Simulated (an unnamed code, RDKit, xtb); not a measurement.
# Isomers of [C5H8ClO2]+, a sample narrowed down

Which of a sample of isomers of [C5H8ClO2]+ (charge +1) is the most stable in the gas at 298.15 K, and what are its properties? The sample is small against all isomers, and the most stable one of this formula need not be in it.

Plan: many cheap relaxations first (GFN2-xTB), then density-functional screening, relaxation at PBE0-D3(BJ)/def2-SVP, vibrations (at GFN2-xTB) and a final energy. The numbers are computed, not measured.

1 further run of the same task is left out (set aside as unsound or not needed).

**1. Drawing up candidates**

Isomers were taken from a list of plausible structures; this is a sample, not all of them. That gives 4 candidates.

```
label                SMILES     spin
 c455        ClCC[C+]1OCCO1  singlet
 c457   COCC[C@H](Cl)C#[O+]  singlet
 c666  C[C+]1OC[C@H](CCl)O1  singlet
 c713      C[C+]1OCC(Cl)CO1  singlet
```

Candidates are built by distance geometry, with a force field where one applies, in up to four conformers (letters a to d).

**2. First filter: tight binding**

All 14 starts are relaxed the same way. One of them, c713b (taken from a list of plausible isomers, embedded by distance geometry and MMFF94), in full:

File start.xyz:

```xyz
16
c713b
C      0.478823     1.180347     1.897777
C     -0.088005     0.418675     0.741725
C     -1.327377     0.388577    -1.264614
C     -1.487808    -1.125613    -1.117602
C     -0.295120    -1.681193    -0.385657
Cl    -3.000868    -1.507246    -0.193413
O     -1.050753     1.053905    -0.053203
O     -0.012648    -0.945170     0.849005
H      1.419660     0.748189     2.224505
H     -0.260363     1.180589     2.723913
H      0.649128     2.218611     1.562662
H     -2.204405     0.852827    -1.639993
H     -0.534242     0.619351    -1.946542
H     -1.556013    -1.577990    -2.074022
H     -0.450081    -2.693531    -0.102719
H      0.636000    -1.557129    -0.995934
```

Launch:

```bash
$ xtb start.xyz --gfn 2 --opt --chrg 1
```

The log of the run, cut to the lines that bear on the results:

```text
* xtb version 6.7.1
[...]
          :  # basis functions                  46          :
[...]
          :  # electrons                        46          :
[...]
          :  Hamiltonian                  GFN2-xTB          :
[...]
          :  net charge                          1          :
          :  unpaired electrons                  0          :
[...]
   *** convergence criteria satisfied after 14 iterations ***
[...]
   *** GEOMETRY OPTIMIZATION CONVERGED AFTER 13 ITERATIONS ***
[...]
   *** convergence criteria satisfied after 3 iterations ***
[...]
         ::                     SUMMARY                     ::
         :::::::::::::::::::::::::::::::::::::::::::::::::::::
         :: total energy             -27.044011107509 Eh    ::
         :: gradient norm              0.000601361255 Eh/a0 ::
         :: HOMO-LUMO gap              3.046104856119 eV    ::
         ::.................................................::
         :: SCC energy               -27.282132730258 Eh    ::
         :: -> isotropic ES            0.117158491909 Eh    ::
         :: -> anisotropic ES         -0.009626956764 Eh    ::
         :: -> anisotropic XC          0.002451766704 Eh    ::
         :: -> dispersion             -0.010629703528 Eh    ::
         :: repulsion energy           0.238121622748 Eh    ::
         :: add. restraining           0.000000000000 Eh    ::
         :: total charge               1.000000000000 e     ::
         :::::::::::::::::::::::::::::::::::::::::::::::::::::
[...]
        23        2.0000           -0.5764181             -15.6851 (HOMO)
        24                         -0.4644758             -12.6390 (LUMO)
[...]
     #   Z          covCN         q      C6AA      α(0)
     1   6          3.755    -0.167    23.798     6.956
     2   6          2.743     0.362    20.864     7.479
     3   6          3.737     0.038    20.022     6.385
     4   6          3.761     0.032    20.072     6.387
     5   6          3.737     0.038    20.022     6.385
     6  17          0.950    -0.138   103.462    15.561
     7   8          1.704    -0.127    16.230     5.439
     8   8          1.704    -0.127    16.233     5.440
     9   1          0.925     0.143     1.443     1.878
    10   1          0.924     0.161     1.317     1.795
    11   1          0.925     0.143     1.443     1.878
    12   1          0.924     0.141     1.452     1.884
    13   1          0.924     0.118     1.626     1.994
    14   1          0.925     0.124     1.583     1.967
[...]
molecular dipole:
                 x           y           z       tot (Debye)
 q only:       -0.288       0.016      -0.204
   full:       -0.761      -0.206      -0.159       2.044
molecular quadrupole (traceless):
[...]
          | TOTAL ENERGY              -27.044011107509 Eh   |
          | GRADIENT NORM               0.000601361255 Eh/α |
          | HOMO-LUMO GAP               3.046104856119 eV   |
           -------------------------------------------------
[...]
```

**3. The minima found**


```
label  start            SMILES after     spin  energy (kcal/mol)           note
c713b  drawn        C[C+]1OCC(Cl)CO1  singlet                0.0               
c666d  drawn    C[C+]1OC[C@H](CCl)O1  singlet                1.0               
c713a  drawn        C[C+]1OCC(Cl)CO1  singlet                2.4               
c666b  drawn    C[C+]1OC[C@H](CCl)O1  singlet                4.1               
c666c  drawn    C[C+]1OC[C@H](CCl)O1  singlet                5.3               
c455c  drawn          ClCC[C+]1OCCO1  singlet                6.9               
c455b  drawn          ClCC[C+]1OCCO1  singlet                6.9               
c455a  drawn          ClCC[C+]1OCCO1  singlet               10.6               
c457b  drawn     COCC[C@H](Cl)C#[O+]  singlet               57.3               
c457a  drawn  C/[O+]=C/C[C@H](Cl)C=O  singlet               60.2  bonds changed
c457c  drawn     COCC[C@H](Cl)C#[O+]  singlet               60.7               
c457d  drawn     COCC[C@H](Cl)C#[O+]  singlet               63.2
```

**4. Single points on the low minima**

A choice of the minima (the low ones first, few conformers of a pattern, up to a cap) and the lowest that fell apart get a single point at r2SCAN-D4/def2-SVP on the tight-binding geometry, and one at HF/STO-3G for comparison. The lowest singlets are also tried as triplets at the same geometry (label ending in t). Within 30 kcal/mol but not screened, among others: c666c, c455a. The first, c713b:

File input.yaml:

```yaml
crystal:
  periodic: [false, false, false]
  atoms:
    - {symbol: C, position_ang: [0.321149, 1.131981, 1.920534]}
    - {symbol: C, position_ang: [-0.089541, 0.395046, 0.709253]}
    - {symbol: C, position_ang: [-1.253690, 0.391410, -1.345487]}
    - {symbol: C, position_ang: [-1.483844, -1.082699, -1.048592]}
    - {symbol: C, position_ang: [-0.205206, -1.655748, -0.456194]}
    - {symbol: Cl, position_ang: [-2.802582, -1.219364, 0.191021]}
    - {symbol: O, position_ang: [-0.727030, 1.048176, -0.182543]}
    - {symbol: O, position_ang: [0.237265, -0.836658, 0.636920]}
    - {symbol: H, position_ang: [1.220941, 0.697298, 2.349962]}
    - {symbol: H, position_ang: [-0.472524, 1.050453, 2.668054]}
    - {symbol: H, position_ang: [0.456866, 2.188801, 1.701348]}
    - {symbol: H, position_ang: [-2.183840, 0.915050, -1.580102]}
    - {symbol: H, position_ang: [-0.548157, 0.534484, -2.171014]}
    - {symbol: H, position_ang: [-1.796285, -1.628809, -1.937570]}
    - {symbol: H, position_ang: [-0.357094, -2.651297, -0.031760]}
    - {symbol: H, position_ang: [0.599499, -1.704925, -1.197944]}
basis:
  gaussian:
    orbitals: def2-SVP
total_charge: 1
hamiltonian:
  xc: {name: r2SCAN}
  dispersion: d4
scf:
  lower_state_search: "off"
```

Launch:

```bash
$ dft run input.yaml --threads 4 --pin off --max-ram 7830MiB --events-out events.jsonl --progress --plain --runs-dir runs
```

The log of the run, cut to the lines that bear on the results:

```text
Warning: RAYON_NUM_THREADS=4 ignored (pool sized by the plan → 4); use --threads N
Functional definition: r2SCAN
  name "r2SCAN"
[...]
1735 factors; their error is unknown
[...]
mean field -21908.23073101 eV, -805.1126294326 hartree, gradient 8.4e-6 eV, S^2 0.000000; 0 other end points of the search recorded, 0 dependent functions left out
reference -21908.23074117 eV, -805.1126298059 hartree; 35, 35 occupied and 121, 121 virtual orbitals, 1735 factors
Total energy: -21908.33313517 eV, -805.1163927161 hartree
Checks for a lower state left out: stability, starts, cluster_reference, orbital_swaps, neighbouring_geometries, increment
```

Wall time 2.1 s (4 threads of Arm Neoverse V1, shared host); peak memory 0.22 GiB.

Relative energies in kcal/mol, each column from its lowest structure that stays in one piece:

```
 label                SMILES     spin  GFN2-xTB  HF/STO-3G  r2SCAN-D4/def2-SVP
 c666d  C[C+]1OC[C@H](CCl)O1  singlet       1.0        0.0                 0.0
 c713b      C[C+]1OCC(Cl)CO1  singlet       0.0        6.0                 1.8
 c666b  C[C+]1OC[C@H](CCl)O1  singlet       4.1        2.5                 4.2
 c713a      C[C+]1OCC(Cl)CO1  singlet       2.4        7.6                 4.8
 c455c        ClCC[C+]1OCCO1  singlet       6.9        3.2                 7.7
 c455b        ClCC[C+]1OCCO1  singlet       6.9        3.4                 7.9
c666dt  C[C+]1OC[C@H](CCl)O1  triplet         –          –               124.1
c713bt      C[C+]1OCC(Cl)CO1  triplet         –          –               132.6
```

**5. Third filter: density-functional geometries**

3 candidates are relaxed at PBE0-D3(BJ)/def2-SVP (chosen among the lowest in one piece, one conformer a pattern). The first, c666d:

File input.yaml:

```yaml
crystal:
  periodic: [false, false, false]
  atoms:
    - symbol: C
      position_ang: [-1.631132, 1.699670, 1.348898]
    - symbol: C
      position_ang: [-0.775993, 0.789290, 0.588144]
    - symbol: C
      position_ang: [0.572339, 0.058044, -1.007825]
    - symbol: C
      position_ang: [0.217952, -1.095187, -0.042951]
    - symbol: C
      position_ang: [-0.697181, -2.148576, -0.660762]
    - symbol: Cl
      position_ang: [-2.136659, -1.334390, -1.365764]
    - symbol: O
      position_ang: [-0.199666, 1.149628, -0.492756]
    - symbol: O
      position_ang: [-0.527913, -0.404279, 0.981656]
    - symbol: H
      position_ang: [-1.194439, 1.888941, 2.332100]
    - symbol: H
      position_ang: [-2.599553, 1.231242, 1.532391]
    - symbol: H
      position_ang: [-1.758426, 2.638730, 0.816872]
    - symbol: H
      position_ang: [0.247669, -0.132075, -2.033434]
    - symbol: H
      position_ang: [1.626661, 0.346359, -0.996826]
    - symbol: H
      position_ang: [1.083425, -1.567906, 0.430279]
    - symbol: H
      position_ang: [-1.044510, -2.846846, 0.100876]
    - symbol: H
      position_ang: [-0.181015, -2.685132, -1.455477]
basis:
  gaussian:
    orbitals: def2-SVP
total_charge: 1
hamiltonian:
  xc: {name: PBE0}
  dispersion: d3bj
scf:
  lower_state_search: off
relax:
  f_tol: 0.006
```

Launch:

```bash
$ dft run input.yaml --threads 4 --pin off --max-ram 7830MiB --events-out events.jsonl --progress --plain --runs-dir runs
```

The log of the run, cut to the lines that bear on the results:

```text
Warning: RAYON_NUM_THREADS=4 ignored (pool sized by the plan → 4); use --threads N
[...]
Functional definition: PBE0
  name "PBE0"
[...]
1731 factors; integrals over basis functions are off by at most 3.4e-4 eV
[...]
mean field -21899.70682818 eV, -804.7993817813 hartree, gradient 4.3e-6 eV, S^2 0.000000; 0 other end points of the search recorded, 0 dependent functions left out
[...]
reference -21899.70685649 eV, -804.7993828215 hartree; 35, 35 occupied and 121, 121 virtual orbitals, 1731 factors
relax step   1: F+E_penalty+E_count = -21900.06383466 eV  Δ(F+E_penalty+E_count) = +0.000e0 eV  max|allowed force component| = 8.760e-1 eV/Å  Δτ_max = 0.0000 Å  (16 SCF iters, accepted)
[...]
relax step   6: F+E_penalty+E_count = -21900.10584383 eV  Δ(F+E_penalty+E_count) = -2.361e-4 eV  max|allowed force component| = 2.775e-2 eV/Å  Δτ_max = 0.0135 Å  (14 SCF iters, accepted)
[...]
Atom 7 at    -0.464441    -0.364814     0.989094 Å, force    -0.000474    -0.000251    -0.000204 eV/Å
Atom 8 at    -1.470475     1.536607     2.440532 Å, force     0.000242    -0.000275     0.001300 eV/Å
Atom 9 at    -2.658575     1.434553     1.119304 Å, force    -0.001332     0.000014    -0.000169 eV/Å
Atom 10 at    -1.444916     2.751696     1.085478 Å, force    -0.000038     0.000183    -0.000283 eV/Å
Atom 11 at     0.182389    -0.120379    -2.083139 Å, force     0.000073     0.000001     0.000046 eV/Å
Atom 12 at     1.589112     0.383385    -1.066923 Å, force     0.000102     0.000057     0.000046 eV/Å
Atom 13 at     1.126877    -1.524253     0.366869 Å, force    -0.000323     0.000113     0.000104 eV/Å
Atom 14 at    -0.978821    -2.839578     0.210885 Å, force    -0.000086    -0.000077     0.000058 eV/Å
Atom 15 at    -0.179575    -2.737607    -1.383118 Å, force     0.000057     0.000152     0.000035 eV/Å
Dipole moment:     0.629421     0.282543     0.375873 e Å
Checks for a lower state left out: stability, starts, cluster_reference, orbital_swaps, neighbouring_geometries, increment
```

Wall time 63 s (4 threads of Arm Neoverse V1, shared host); peak memory 0.44 GiB.

Energy change by step (eV): 0.0000, -0.0316, -0.0402, -0.0414, -0.0418, -0.0420, -0.0427, -0.0433, -0.0426, -0.0246, -0.0445, -0.0449, -0.0458, -0.0465, -0.0474, -0.0478, -0.0480, -0.0481, -0.0482, -0.0481, -0.0482, -0.0482.

After the run. Bond lengths: C1–C2 1.462 Å, C3–C4 1.535 Å, C4–C5 1.510 Å, C5–Cl6 1.776 Å, C2–O7 1.276 Å, C3–O7 1.452 Å, C2–O8 1.279 Å, C4–O8 1.464 Å, C1–H9 1.098 Å, C1–H10 1.105 Å, C1–H11 1.096 Å, C3–H12 1.097 Å, C3–H13 1.098 Å, C4–H14 1.099 Å, C5–H15 1.099 Å, C5–H16 1.100 Å. Some angles: C1–C2–O7 122.3°, C1–C2–O8 122.1°, O7–C2–O8 115.6°, C3–C4–C5 115.9°, C3–C4–O8 101.5°, C5–C4–O8 108.1°, C4–C3–O7 102.6°, C4–C5–Cl6 110.6°, C2–O7–C3 109.5°, C2–O8–C4 109.3°.

**6. The relaxed candidates**

```
label     spin  r2SCAN-D4/def2-SVP (kcal/mol)  PBE0-D3(BJ)/def2-SVP, relaxed (kcal/mol)  time
c666d  singlet                            0.0                                       0.0  63 s
c713b  singlet                            1.8                                       1.8  19 s
c455c  singlet                            7.7                                       7.0  49 s
```

c666d: Bond lengths: C1–C2 1.462 Å, C3–C4 1.535 Å, C4–C5 1.510 Å, C5–Cl6 1.776 Å, C2–O7 1.276 Å, C3–O7 1.452 Å, C2–O8 1.279 Å, C4–O8 1.464 Å, C1–H9 1.098 Å, C1–H10 1.105 Å, C1–H11 1.096 Å, C3–H12 1.097 Å, C3–H13 1.098 Å, C4–H14 1.099 Å, C5–H15 1.099 Å, C5–H16 1.100 Å. Some angles: C1–C2–O7 122.3°, C1–C2–O8 122.1°, O7–C2–O8 115.6°, C3–C4–C5 115.9°, C3–C4–O8 101.5°, C5–C4–O8 108.1°, C4–C3–O7 102.6°, C4–C5–Cl6 110.6°, C2–O7–C3 109.5°, C2–O8–C4 109.3°.

c713b: Bond lengths: C1–C2 1.469 Å, C3–C4 1.509 Å, C4–C5 1.509 Å, C4–Cl6 1.784 Å, C2–O7 1.276 Å, C3–O7 1.452 Å, C2–O8 1.276 Å, C5–O8 1.452 Å, C1–H9 1.097 Å, C1–H10 1.105 Å, C1–H11 1.097 Å, C3–H12 1.096 Å, C3–H13 1.101 Å, C4–H14 1.100 Å, C5–H15 1.096 Å, C5–H16 1.101 Å. Some angles: C1–C2–O7 118.2°, C1–C2–O8 118.2°, O7–C2–O8 123.5°, C3–C4–C5 108.5°, C3–C4–Cl6 109.6°, C5–C4–Cl6 109.6°, C4–C3–O7 109.4°, C4–C5–O8 109.4°, C2–O7–C3 122.1°, C2–O8–C5 122.1°.

c455c: Bond lengths: C1–C2 1.524 Å, C2–C3 1.477 Å, C4–C5 1.532 Å, C1–Cl6 1.782 Å, C3–O7 1.273 Å, C4–O7 1.458 Å, C3–O8 1.276 Å, C5–O8 1.457 Å, C1–H9 1.098 Å, C1–H10 1.097 Å, C2–H11 1.098 Å, C2–H12 1.106 Å, C4–H13 1.097 Å, C4–H14 1.098 Å, C5–H15 1.097 Å, C5–H16 1.098 Å. Some angles: C1–C2–C3 110.4°, C2–C1–Cl6 109.3°, C2–C3–O7 122.3°, C2–C3–O8 121.8°, O7–C3–O8 115.8°, C4–C5–O8 102.3°, C5–C4–O7 102.3°, C3–O7–C4 109.6°, C3–O8–C5 109.5°, C1–C2–H11 111.9°.

**7. Harmonic analysis of the finalists**

The lowest few in one piece go on as finalists. In this search the thermal terms come from GFN2-xTB at its own nearest minimum. The first, c666d:

File start.xyz:

```xyz
16
c666d
C     -1.616548     1.706096     1.365762
C     -0.751253     0.816527     0.593153
C      0.539368     0.063045    -1.061801
C      0.228816    -1.079624    -0.084580
C     -0.693058    -2.157846    -0.601796
Cl    -2.165137    -1.442205    -1.289898
O     -0.242206     1.161909    -0.524401
O     -0.464441    -0.364814     0.989094
H     -1.470475     1.536607     2.440532
H     -2.658575     1.434553     1.119304
H     -1.444916     2.751696     1.085478
H      0.182389    -0.120379    -2.083139
H      1.589112     0.383385    -1.066923
H      1.126877    -1.524253     0.366869
H     -0.978821    -2.839578     0.210885
H     -0.179575    -2.737607    -1.383118
```

Launch:

```bash
$ xtb start.xyz --gfn 2 --ohess tight --chrg 1
```

The log of the run, cut to the lines that bear on the results:

```text
* xtb version 6.7.1
[...]
          :  # basis functions                  46          :
[...]
          :  # electrons                        46          :
[...]
          :  Hamiltonian                  GFN2-xTB          :
[...]
          :  net charge                          1          :
          :  unpaired electrons                  0          :
[...]
   *** convergence criteria satisfied after 14 iterations ***
[...]
   *** GEOMETRY OPTIMIZATION CONVERGED AFTER 7 ITERATIONS ***
[...]
   *** convergence criteria satisfied after 3 iterations ***
[...]
         ::                     SUMMARY                     ::
         :::::::::::::::::::::::::::::::::::::::::::::::::::::
         :: total energy             -27.042625277859 Eh    ::
         :: gradient norm              0.000281153791 Eh/a0 ::
         :: HOMO-LUMO gap              2.639802281858 eV    ::
         ::.................................................::
         :: SCC energy               -27.280162795363 Eh    ::
         :: -> isotropic ES            0.119315927060 Eh    ::
         :: -> anisotropic ES         -0.008665920508 Eh    ::
         :: -> anisotropic XC          0.003306081218 Eh    ::
         :: -> dispersion             -0.010520421101 Eh    ::
         :: repulsion energy           0.237537517503 Eh    ::
         :: add. restraining           0.000000000000 Eh    ::
         :: total charge               1.000000000000 e     ::
         :::::::::::::::::::::::::::::::::::::::::::::::::::::
[...]
        23        2.0000           -0.5688184             -15.4783 (HOMO)
        24                         -0.4718083             -12.8386 (LUMO)
[...]
molecular dipole:
                 x           y           z       tot (Debye)
 q only:       -0.402       0.199       0.511
   full:       -0.703       0.011       0.331       1.975
molecular quadrupole (traceless):
[...]
          | TOTAL ENERGY              -27.042625277964 Eh   |
          | TOTAL ENTHALPY            -26.909838325529 Eh   |
          | TOTAL FREE ENERGY         -26.952835726789 Eh   |
          | GRADIENT NORM               0.000281421467 Eh/α |
[...]
```

**8. Zero-point energy and free-energy terms**

As xtb prints them, at 298.15 K, with its own treatment of low modes:

```
label                SMILES     spin  lowest mode (cm⁻¹)  zero-point (kcal/mol)  G − E (kcal/mol)
c666d  C[C+]1OC[C@H](CCl)O1  singlet                  57                   77.5              56.3
c713b      C[C+]1OCC(Cl)CO1  singlet                  73                   77.8              56.9
c455c        ClCC[C+]1OCCO1  singlet                  50                   78.2              57.0
```

**9. The final energy**

Single points at CCSD(T)/def2-SVP + MP2/def2-TZVPP - MP2/def2-SVP on the refined geometries decide the order.

c666d, CCSD(T)/def2-SVP:

File input.yaml:

```yaml
crystal:
  periodic: [false, false, false]
  atoms:
    - {symbol: C, position_ang: [-1.616548, 1.706096, 1.365762]}
    - {symbol: C, position_ang: [-0.751253, 0.816527, 0.593153]}
    - {symbol: C, position_ang: [0.539368, 0.063045, -1.061801]}
    - {symbol: C, position_ang: [0.228816, -1.079624, -0.084580]}
    - {symbol: C, position_ang: [-0.693058, -2.157846, -0.601796]}
    - {symbol: Cl, position_ang: [-2.165137, -1.442205, -1.289898]}
    - {symbol: O, position_ang: [-0.242206, 1.161909, -0.524401]}
    - {symbol: O, position_ang: [-0.464441, -0.364814, 0.989094]}
    - {symbol: H, position_ang: [-1.470475, 1.536607, 2.440532]}
    - {symbol: H, position_ang: [-2.658575, 1.434553, 1.119304]}
    - {symbol: H, position_ang: [-1.444916, 2.751696, 1.085478]}
    - {symbol: H, position_ang: [0.182389, -0.120379, -2.083139]}
    - {symbol: H, position_ang: [1.589112, 0.383385, -1.066923]}
    - {symbol: H, position_ang: [1.126877, -1.524253, 0.366869]}
    - {symbol: H, position_ang: [-0.978821, -2.839578, 0.210885]}
    - {symbol: H, position_ang: [-0.179575, -2.737607, -1.383118]}
basis:
  gaussian:
    orbitals: def2-SVP
total_charge: 1
correlation:
  method: ccsd_t
  frozen_orbitals: {Cl: 5, O: 1, H: 0, C: 1}
```

Launch:

```bash
$ dft run input.yaml --threads 4 --pin off --max-ram 7830MiB --events-out events.jsonl --progress --plain --runs-dir runs
```

The log of the run, cut to the lines that bear on the results:

```text
Warning: RAYON_NUM_THREADS=4 ignored (pool sized by the plan → 4); use --threads N
Functional definition: HF
  name "HF"
[...]
1566 factors; integrals over basis functions are off by at most 1.4e-3 eV
[...]
mean field -21839.46507718 eV, -802.5855382653 hartree, gradient 1.6e-6 eV, S^2 0.000000; 0 other end points of the search recorded, 0 dependent functions left out
12 core orbitals not correlated: weight in the atoms' cores, before any rotation towards them, 1.000 or more for the frozen orbitals, at most 0.000 for the correlated occupied ones
reference -21839.46507718 eV, -802.5855382653 hartree; 23, 23 occupied and 121, 121 virtual orbitals, 1566 factors
second order -31.52889448 eV of doubles, -0.00000000 eV of singles
cycle   1  -32.32202261 eV  change   -7.9e-1 eV  update   1.4e-1
[...]
cycle  10  -33.36395262 eV  change    1.3e-7 eV  update   1.1e-5
perturbative correction -1.07058051 eV, -0.0393431083 hartree
Total energy: -21873.89961032 eV, -803.8509840175 hartree
```

Run time: 60 s. Hardware: 4 threads of Arm Neoverse V1, shared host; peak memory 1.6 GiB.

(Part 1 of 2 ends here.)
